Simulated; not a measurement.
# BW: what a guessed cell relaxes into

Where does this trial cell of BW go when cell and atoms are let free?

Program: an electronic-structure code. Level of theory: DFT PBE, scalar-relativistic, plane waves, PAW. These are calculated values, not measurements.

## (1) Starting point

It takes space group Cmmm (No. 65, orthorhombic). Conventional cell: a = 3.254 Å, b = 4.748 Å, c = 3.194 Å, α = 90.00°, β = 90.00°, γ = 90.00°. B (site symmetry mmm) has 2 W at 1.63 Å as nearest neighbours. Around W (site symmetry mmm) lie 2 B at 1.63 Å.

As a file:

```cif
data_structure
_symmetry_space_group_name_H-M 'Cmmm'
_symmetry_Int_Tables_number 65
_cell_length_a 3.2542
_cell_length_b 4.7476
_cell_length_c 3.1937
_cell_angle_alpha 90.000
_cell_angle_beta 90.000
_cell_angle_gamma 90.000
_cell_volume 49.34
loop_
_atom_site_label
_atom_site_type_symbol
_atom_site_symmetry_multiplicity
_atom_site_Wyckoff_symbol
_atom_site_fract_x
_atom_site_fract_y
_atom_site_fract_z
_atom_site_occupancy
B1 B 2 b 0.50000 0.00000 0.00000 1
W1 W 2 a 0.00000 0.00000 0.00000 1
```

The cell is invented: random cell by space group and Wyckoff sites (Cmmm, No. 65). Lengths come from tabulated atomic sizes and are only a guess.

## (2) The guess as it stands, on a coarse mesh

Input file input.yaml:

```yaml
crystal:
  lattice:
    - [1.62711933, -2.37382257, 0.0]
    - [1.62711933, 2.37382257, 0.0]
    - [0.0, 0.0, 3.19366364]
  atoms:
    - { symbol: B, position: [0.5, 0.5, 0.0] }
    - { symbol: W, position: [0.0, 0.0, 0.0] }
basis:
  ecutwfc: 420
kpoints:
  mp_grid: { grid: [6, 6, 6] }
hamiltonian:
  xc: pbe
scf:
  occupations: { method: gaussian, width: 0.1 }
  lower_state_search: "off"
output:
  forces: true
  stress: true
  eigenvalues: true
```

Command:

```console
$ dft run input.yaml --threads 1 --pin off --max-ram 2560MiB --backend cpu --events-out ev --progress --plain --runs-dir out
```

Further runs follow: a loose first relaxation; relaxation on the finer mesh.

Before running it: what results should come out? Wanted: conventional cell; volume; energy over the elements; gap on the mesh.

As calculated:

| quantity | value |
| --- | --- |
| symmetry at the end (tolerance 0.05 Å) | space group P4/mmm (No. 123) |
| conventional cell | a = 3.126 Å, b = 3.126 Å, c = 2.678 Å, α = 90.00°, β = 90.00°, γ = 90.00° |
| volume | 13.09 Å³/atom |
| energy over the elements | +0.78 eV/atom |
| gap on the mesh | none (metal) |

The symmetry goes from space group Cmmm (No. 65) to space group P4/mmm (No. 123), and the volume per atom grows by 6.1 % from the first guess. With a positive formation energy it can't be a ground state. No finished test with a distortion of lower symmetry is shown, so the end may be a saddle point. Spin-orbit coupling is left out for W.

Wall-clock times with 2 atoms in the input, where recorded: PBE single point, 1.4 s; PBE cell relaxation (2 runs), 22 s to 1.7 min each. They ran on one thread of Intel Xeon Platinum 8259CL (Skylake/Cascade Lake). Each time covers all that its run computed. The hosts were shared with other jobs. The program was a development build.
